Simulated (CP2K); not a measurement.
# A workflow on BSiH4TeClO (SMILES OB(Cl)[Te][SiH3])

Aim: a geometry optimisation (GFN1-xTB), then vibrational wavenumbers of BSiH4TeClO. 

The results are computed with CP2K 2026.2.

2 further runs of the same task are left out: 2 set aside as unsound or not needed.

## (1) The molecule

The species is BSiH4TeClO (9 atoms), meant as a singlet with charge 0. SMILES: `OB(Cl)[Te][SiH3]`. The shape comes from a force field and isn't a relaxed structure. This is one conformer, not always the lowest. The run starts from this shape.

Bond lengths: O1–B2 1.435 Å, B2–Cl3 1.826 Å, B2–Te4 2.212 Å, Te4–Si5 2.445 Å, O1–H6 0.928 Å, Si5–H7 1.501 Å, Si5–H8 1.456 Å, Si5–H9 1.514 Å. Some angles: O1–B2–Cl3 120.3°, O1–B2–Te4 121.2°, Cl3–B2–Te4 118.3°, B2–Te4–Si5 90.9°, B2–O1–H6 109.4°, Te4–Si5–H7 108.4°, Te4–Si5–H8 110.7°, Te4–Si5–H9 110.7°, H7–Si5–H8 108.0°, H7–Si5–H9 107.1°.

## (2) A structure relaxation at GFN1-xTB (run 1)

The input, job.inp:

```
&GLOBAL
  PROJECT job
  RUN_TYPE GEO_OPT
  PRINT_LEVEL LOW
&END GLOBAL
&FORCE_EVAL
  METHOD QS
  &DFT
    CHARGE 0
    MULTIPLICITY 1
    &QS
      METHOD XTB
      EPS_DEFAULT 1.0E-10
      &XTB
        GFN_TYPE 1
        CHECK_ATOMIC_CHARGES F
      &END XTB
    &END QS
    &POISSON
      PERIODIC NONE
      POISSON_SOLVER ANALYTIC
    &END POISSON
    &SCF
      SCF_GUESS ATOMIC
      EPS_SCF 1.0E-07
      MAX_SCF 100
      ADDED_MOS 2
      &DIAGONALIZATION
        ALGORITHM STANDARD
      &END DIAGONALIZATION
      &MIXING
        METHOD BROYDEN_MIXING
        ALPHA 0.4
        NBUFFER 8
      &END MIXING
      &SMEAR ON
        METHOD FERMI_DIRAC
        ELECTRONIC_TEMPERATURE [K] 300
      &END SMEAR
    &END SCF
    &PRINT
      &MOMENTS
        PERIODIC F
        REFERENCE COM
        MAX_MOMENT 1
      &END MOMENTS
      &MULLIKEN OFF
      &END MULLIKEN
      &HIRSHFELD OFF
      &END HIRSHFELD
    &END PRINT
  &END DFT
  &SUBSYS
    &CELL
      ABC [angstrom] 15.9 17.4 15.3
      PERIODIC NONE
    &END CELL
    &COORD
      O      6.009550     9.880800     8.609050
      B      7.024150    10.046700     7.607950
      Cl     8.219150    11.422600     7.724650
      Te     7.290250     8.562500     5.990150
      Si     8.676450     7.170300     7.445650
      H      6.348250     9.374900     9.309850
      H      9.890450     7.960500     7.839350
      H      9.125050     5.977400     6.741850
      H      7.936150     6.826700     8.720350
    &END COORD
  &END SUBSYS
&END FORCE_EVAL
&MOTION
  &GEO_OPT
    OPTIMIZER BFGS
    MAX_ITER 100
    MAX_FORCE 1.0E-04
    RMS_FORCE 6.7E-05
  &END GEO_OPT
  &PRINT
    &TRAJECTORY
      &EACH
        GEO_OPT 1
      &END EACH
    &END TRAJECTORY
    &FORCES ON
      &EACH
        GEO_OPT 1
      &END EACH
    &END FORCES
    &RESTART OFF
    &END RESTART
    &RESTART_HISTORY OFF
    &END RESTART_HISTORY
  &END PRINT
&END MOTION
```

Started as:

```sh
OMP_NUM_THREADS=1 cp2k.psmp job.inp > job.out
```

Standard output:

```text
CP2K| version string:                                       CP2K version 2026.2
[...]
 GLOBAL| Method name                                                        CP2K
[...]
 GLOBAL| Run type                                                        GEO_OPT
[...]
                             - Atoms:                                          9
[...]
                             - Spherical basis functions:                     43
[...]
 Number of electrons:                                                         30
[...]
     1 NoMix/Diag. 0.40E+00    0.0     0.86470817       -18.1267705371 -1.81E+01
[...]
  *** SCF run converged in    74 steps ***
[...]
 ENERGY| Total FORCE_EVAL ( QS ) energy [hartree]            -18.257463604940629
[...]
 OPT| Step number                                                              0
[...]
 OPT| Total energy [hartree]                                      -18.2574636049
[...]
 OPT| Step number                                                             54
[...]
 OPT| Total energy [hartree]                                      -18.2997288052
[...]
 OPT| Step number                                                             55
[...]
 OPT| Total energy [hartree]                                      -18.2997290253
[...]
 ***                    GEOMETRY OPTIMIZATION COMPLETED                      ***
[...]
    32 Broy./Diag. 0.40E+00    0.0     6.1526E-09       -18.2997290189 -1.42E-09
  *** SCF run converged in    32 steps ***
[...]
  Fermi energy:                                                -0.27246951587273
[...]
 TB_DIPOLE| Moment [Debye]         -0.47592464       1.04207904       0.56501838
 TB_DIPOLE| Derivative [a.u.]       0.00000000       0.00000000       0.00000000
 ENERGY| Total FORCE_EVAL ( QS ) energy [hartree]            -18.299729018928669
[...]
```

Wall time 4.2 s (1 thread of Intel Xeon 6975P-C (Granite Rapids), shared host); peak memory 0.19 GiB.

Step by step:

```tsv
step	energy from the first frame kept (eV)	largest force (eV/Å)
1	0.0000	1.4897
4	-0.1064	0.2938
7	-0.1625	0.9882
10	-0.2475	0.7652
13	-0.3669	0.9845
16	-0.4943	0.3354
19	-0.5303	0.2038
22	-0.5618	0.1882
25	-0.5922	0.4963
28	-0.6385	0.4704
31	-0.7010	0.5329
34	-0.7581	0.3632
37	-0.8431	0.8654
40	-0.8885	0.2383
43	-0.9088	0.1332
46	-0.9116	0.0300
49	-0.9120	0.0320
52	-0.9125	0.0188
55	-0.9125	0.0023
56	-0.9125	0.0023
```

After the run. Bond lengths: O1–B2 1.385 Å, B2–Cl3 1.759 Å, B2–Te4 2.136 Å, Te4–Si5 2.470 Å, O1–H6 0.962 Å, Si5–H7 1.447 Å, Si5–H8 1.467 Å, Si5–H9 1.447 Å. Some angles: O1–B2–Cl3 118.2°, O1–B2–Te4 110.1°, Cl3–B2–Te4 131.6°, B2–Te4–Si5 77.7°, B2–O1–H6 121.7°, Te4–Si5–H7 116.8°, Te4–Si5–H8 104.1°, Te4–Si5–H9 116.7°, H7–Si5–H8 102.8°, H7–Si5–H9 111.3°.

## (3) The harmonic vibrations at GFN1-xTB (run 2)

The input, job.inp:

```
&GLOBAL
  PROJECT job
  RUN_TYPE VIBRATIONAL_ANALYSIS
  PRINT_LEVEL LOW
&END
&FORCE_EVAL
  METHOD Quickstep
  &DFT
    CHARGE 0
    MULTIPLICITY 1
    ! Quickstep
    &QS
      METHOD XTB
      EPS_DEFAULT 1.0E-10
      &XTB
        GFN_TYPE 1
        CHECK_ATOMIC_CHARGES F
      &END
    &END
    &POISSON
      PERIODIC NONE
      POISSON_SOLVER ANALYTIC
    &END
    &SCF
      SCF_GUESS ATOMIC
      EPS_SCF 1.0E-08
      MAX_SCF 100
      ADDED_MOS 2
      &DIAGONALIZATION
        ALGORITHM STANDARD
      &END
      &MIXING
        METHOD BROYDEN_MIXING
        ALPHA 0.4
        NBUFFER 8
      &END
      &SMEAR ON
        METHOD FERMI_DIRAC
        ELECTRONIC_TEMPERATURE [K] 300
      &END
    &END
    ! extra output
    &PRINT
      &MOMENTS
        PERIODIC F
        REFERENCE COM
        MAX_MOMENT 1
      &END
      &MULLIKEN OFF
      &END
      &HIRSHFELD OFF
      &END
    &END
  &END
  ! structure
  &SUBSYS
    ! box in angstrom
    &CELL
      ABC [angstrom] 14.6 17.5 15.7
      PERIODIC NONE
    &END
    &COORD
      O      6.715752     9.102866     8.838744
      B      6.619496     9.889634     7.703088
      Cl     5.992778    11.524600     7.873594
      Te     7.304581     8.803706     5.996644
      Si     7.596941     7.159396     7.817074
      H      6.449492     9.428782     9.703356
      H      8.607222     7.457146     8.809858
      H      8.142273     5.975400     7.144874
      H      6.390272     6.649922     8.432972
    &END
  &END
&END
&VIBRATIONAL_ANALYSIS
  DX 0.005
  INTENSITIES T
  NPROC_REP 1
  ! extra output
  &PRINT
    &PROGRAM_RUN_INFO ON
    &END
  &END
&END
```

Started as:

```sh
OMP_NUM_THREADS=1 cp2k.psmp -i job.inp -o job.out
```

Standard output:

```text
CP2K| version string:                                       CP2K version 2026.2
[...]
 GLOBAL| Method name                                                        CP2K
[...]
 GLOBAL| Run type                                           VIBRATIONAL_ANALYSIS
[...]
                             - Atoms:                                          9
[...]
                             - Spherical basis functions:                     43
[...]
  Dipole moment [Debye]
    X=    0.00239645 Y=    0.00270343 Z=   -0.00943115     Total=     0.01009941
 VIB|
[...]
 VIB|Frequency (cm^-1)  7.4690058027E+01    1.2774905070E+02    2.0135584800E+02
 VIB|IR int (KM/Mole)   2.1707643363E+00    1.6286192199E+00    4.7910662793E+00
[...]
 VIB|Frequency (cm^-1)  1.0360523073E+03    1.0998673772E+03    2.1337257483E+03
 VIB|IR int (KM/Mole)   4.9695093328E+02    2.0287748238E+02    8.7439396783E+01
[...]
 VIB|Frequency (cm^-1)  2.2215840156E+03    2.2259546500E+03    3.6239625437E+03
 VIB|IR int (KM/Mole)   2.7549823160E+01    1.0022207872E+02    9.7661960903E+01
[...]
```

Run time: 4.5 s. Hardware: 1 thread of Intel Xeon 6975P-C (Granite Rapids), shared host; peak memory 0.21 GiB.

## (4) Results

```
                                                  quantity          value
                  run 1, GFN1-xTB: total energy at the end   -18.29973 Eh
run 1, GFN1-xTB: dipole moment (from atomic charges alone)         1.28 D
                        run 1, GFN1-xTB: dispersion energy  -11.14 kJ/mol
               run 2, GFN1-xTB: lowest harmonic wavenumber        75 cm⁻¹
              run 2, GFN1-xTB: highest harmonic wavenumber      3624 cm⁻¹
                        run 2, GFN1-xTB: zero-point energy   119.4 kJ/mol
```

**Reading.** The dipole (run 1, GFN1-xTB) comes from point charges on the atoms alone, without atomic dipoles, so it is partial. The optimisation (run 1, GFN1-xTB) took 55 steps and changed the energy by -1.150 eV. All 21 modes (run 2, GFN1-xTB) are real, so the shape is a minimum at this level.
